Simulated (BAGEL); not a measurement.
# SeCl2O (SMILES O=[Se](Cl)Cl) at PBE0/aug-cc-pVDZ (density fitting with qzvpp-jkfit)

What is the energy change on altering one bond length of SeCl2O at PBE0/aug-cc-pVDZ (density fitting with qzvpp-jkfit)? 

Program for the calculation: BAGEL 1.2.2.

1 further run of the same task is left out (it didn't finish).

**1. Starting point**

The species is SeCl2O (4 atoms), meant as a singlet with charge 0. As SMILES, `O=[Se](Cl)Cl`. The shape comes from GFN2-xTB, which is rough for such elements, and wasn't checked as a minimum.

Bond lengths: Se1–O2 1.565 Å, Se1–Cl3 2.173 Å, Se1–Cl4 2.173 Å. Angles: O2–Se1–Cl3 103.0°, O2–Se1–Cl4 103.0°, Cl3–Se1–Cl4 98.2°.

**2. A single-point energy at PBE0/aug-cc-pVDZ (density fitting with qzvpp-jkfit)**

Input file dft.json:

```json
{ "bagel": [

{
  "title": "molecule",
  "basis": "aug-cc-pvdz.json",
  "df_basis": "qzvpp-jkfit",
  "angstrom": "true",
  "geometry": [
    { "atom": "Se", "xyz": [    0.140970,    0.002270,    0.669150 ] },
    { "atom": "O", "xyz": [    1.567010,   -0.027030,    0.025800 ] },
    { "atom": "Cl", "xyz": [   -0.825430,    1.655300,   -0.359070 ] },
    { "atom": "Cl", "xyz": [   -0.882540,   -1.630550,   -0.335880 ] }
  ]
},
{
  "title": "ks",
  "xc_func": "pbe0"
},
{
  "title": "print",
  "file": "orbitals.molden",
  "orbitals": "true"
}

]}
```

The basis set aug-cc-pVDZ is read from a file made from the Basis Set Exchange's data (not shown).

Launch:

```console
BAGEL_NUM_THREADS=1 BAGEL dft.json > dft.out
```

The program printed:

```text
* using 1 threads per process

  ===============================================================
  ===============================================================

  *** Geometry ***

  { "atom" : "Se", "xyz" : [      0.266395,      0.004290,      1.264510 ] },
  { "atom" : "O", "xyz" : [      2.961220,     -0.051079,      0.048755 ] },
  { "atom" : "Cl", "xyz" : [     -1.559837,      3.128064,     -0.678544 ] },
  { "atom" : "Cl", "xyz" : [     -1.667759,     -3.081293,     -0.634721 ] },

  Number of auxiliary basis functions:      599

  Since a DF basis is specified, we compute 2- and 3-index integrals:
    o Being stored without compression. Storage requirement is 0.061 GB

  Number of basis functions:      113
  Number of electrons      :       76

    * METHOD: MOLECULE                             0.38

  *** Kohn-Sham DFT ***

    * Removing 6824 points whose weight is below 1.00e-10
    * Grid points: 52800

  === Nuclear Repulsion ===
   468.7758272056

       - DIIS with orbital gradients will be used.

  === KS iteration (pbe0 / aug-cc-pvdz.json) ===
      0      -3347.86656271          0.10510427           0.39
      1      -3235.08439289          0.21693238           0.38
      2      -3340.48955227          0.08713103           0.38
      3      -3226.87017551          0.15852424           0.38
      4      -3363.86984455          0.08653692           0.38
      5      -3390.81055371          0.06979626           0.38
      6      -3379.29409666          0.11905701           0.38
      7      -3380.94115649          0.11106826           0.38
      8      -3367.59499394          0.14573312           0.38
      9      -3389.88725769          0.07742297           0.38
     10      -3392.51120497          0.06508833           0.38
     11      -3393.58024193          0.04826183           0.38
     12      -3396.43431737          0.00722262           0.38
     13      -3396.46817652          0.00385579           0.38
     14      -3396.48342169          0.00124487           0.38
     15      -3396.48434453          0.00068641           0.38
     16      -3396.48477711          0.00030303           0.38
     17      -3396.48489968          0.00003082           0.38
     18      -3396.48490072          0.00000410           0.38
     19      -3396.48490074          0.00000105           0.38
     20      -3396.48490074          0.00000037           0.38
     21      -3396.48490074          0.00000015           0.38
     22      -3396.48490074          0.00000004           0.38
     23      -3396.48490074          0.00000002           0.38
     24      -3396.48490074          0.00000000           0.38
    * SCF iteration converged.

    * Permanent dipole moment:
           (    0.449076,    -0.013100,    -0.747006) a.u.

    * METHOD: KS                                   9.75

    * METHOD: PRINT                                0.02

  ===============================================================
```

Wall time 11 s (1 thread of Arm Neoverse V2, shared host); peak memory 0.38 GiB.

**3. The distorted shape**

Input file dft.json:

```json
{ "bagel": [

{
  "title": "molecule",
  "basis": "aug-cc-pvdz.json",
  "df_basis": "qzvpp-jkfit",
  "angstrom": true,
  "geometry": [
    { "atom": "Se", "xyz": [    0.652710,    0.818656,    1.171650 ] },
    { "atom": "O", "xyz": [    2.078750,    0.789356,    0.528300 ] },
    { "atom": "Cl", "xyz": [   -0.313690,    2.471686,    0.143430 ] },
    { "atom": "Cl", "xyz": [   -0.882540,   -1.630550,   -0.335880 ] }
  ]
},
{ "title": "ks", "xc_func": "pbe0" },
{ "title": "print", "file": "orbitals.molden", "orbitals": true }

]}
```

The basis set aug-cc-pVDZ is read from a file made from the Basis Set Exchange's data (not shown).

Launch:

```console
BAGEL_NUM_THREADS=1 BAGEL dft.json > dft.out
```

The program printed:

```text
* using 1 threads per process

  ===============================================================
  ===============================================================

  *** Geometry ***

  { "atom" : "Se", "xyz" : [      1.233443,      1.547036,      2.214098 ] },
  { "atom" : "O", "xyz" : [      3.928268,      1.491667,      0.998342 ] },
  { "atom" : "Cl", "xyz" : [     -0.592788,      4.670810,      0.271043 ] },
  { "atom" : "Cl", "xyz" : [     -1.667759,     -3.081293,     -0.634721 ] },

  Number of auxiliary basis functions:      599

  Since a DF basis is specified, we compute 2- and 3-index integrals:
    o Being stored without compression. Storage requirement is 0.061 GB

  Number of basis functions:      113
  Number of electrons      :       76

    * METHOD: MOLECULE                             0.37

  *** Kohn-Sham DFT ***

    * Removing 5949 points whose weight is below 1.00e-10
    * Grid points: 53675

  === Nuclear Repulsion ===
   405.9742048605

       - DIIS with orbital gradients will be used.

  === KS iteration (pbe0 / aug-cc-pvdz.json) ===
      0      -3336.14579440          0.10881672           0.39
      1      -3001.25839553          0.18040300           0.38
      2      -3133.13604512          0.13776719           0.38
      3      -3364.15111499          0.08434211           0.38
      4      -3372.18711755          0.09317432           0.38
      5      -3392.69234672          0.05646412           0.38
      6      -3388.26627997          0.04453176           0.38
      7      -3392.77991295          0.04812032           0.38
      8      -3396.20308158          0.00926824           0.38
      9      -3396.27061254          0.01298392           0.38
     10      -3396.40533455          0.00392408           0.38
     11      -3396.41760316          0.00146904           0.38
     12      -3396.41937644          0.00044855           0.38
     13      -3396.41956891          0.00017269           0.38
     14      -3396.41949127          0.00026612           0.38
     15      -3396.41961624          0.00004622           0.38
     16      -3396.41961955          0.00000984           0.38
     17      -3396.41961966          0.00000428           0.38
     18      -3396.41961968          0.00000325           0.38
     19      -3396.41961969          0.00000098           0.38
     20      -3396.41961970          0.00000042           0.38
     21      -3396.41961970          0.00000036           0.38
     22      -3396.41961970          0.00000020           0.38
     23      -3396.41961970          0.00000029           0.38
     24      -3396.41961970          0.00000005           0.39
     25      -3396.41961970          0.00000008           0.38
     26      -3396.41961970          0.00000003           0.38
     27      -3396.41961970          0.00000001           0.38
     28      -3396.41961970          0.00000001           0.38
     29      -3396.41961970          0.00000001           0.38
    * SCF iteration converged.

    * Permanent dipole moment:
           (   -0.437020,    -1.546139,    -1.333234) a.u.

    * METHOD: KS                                  11.75

    * METHOD: PRINT                                0.02

  ===============================================================
```

Wall time 12 s (1 thread of Arm Neoverse V2, shared host); peak memory 0.38 GiB.

**4. Results**

Level: PBE0/aug-cc-pVDZ (density fitting with qzvpp-jkfit).

```
                                                           quantity           value
                                          first shape: total energy  -3396.48490 Eh
                                         first shape: dipole moment          2.22 D
                                           first shape: HOMO energy        -9.00 eV
                                           first shape: LUMO energy        -2.82 eV
                                         first shape: HOMO–LUMO gap         6.18 eV
                                      distorted shape: total energy  -3396.41962 Eh
                                     distorted shape: dipole moment          5.31 D
                                       distorted shape: HOMO energy        -8.01 eV
                                       distorted shape: LUMO energy        -5.82 eV
                                     distorted shape: HOMO–LUMO gap         2.19 eV
energy change with the Se1–Cl4 bond stretched from 2.173 to 3.260 Å        1.776 eV
```

**Reading.** One bond (distorted shape) is far stretched, which a spin-restricted single reference describes badly; a broken-symmetry solution may lie lower. With the Se1–Cl4 bond stretched from 2.173 to 3.260 Å the energy rises by 1.78 eV (171 kJ/mol). The first shape isn't relaxed at this level, so the change isn't measured from a minimum. A restricted reference can't describe the breaking bond well at this length.
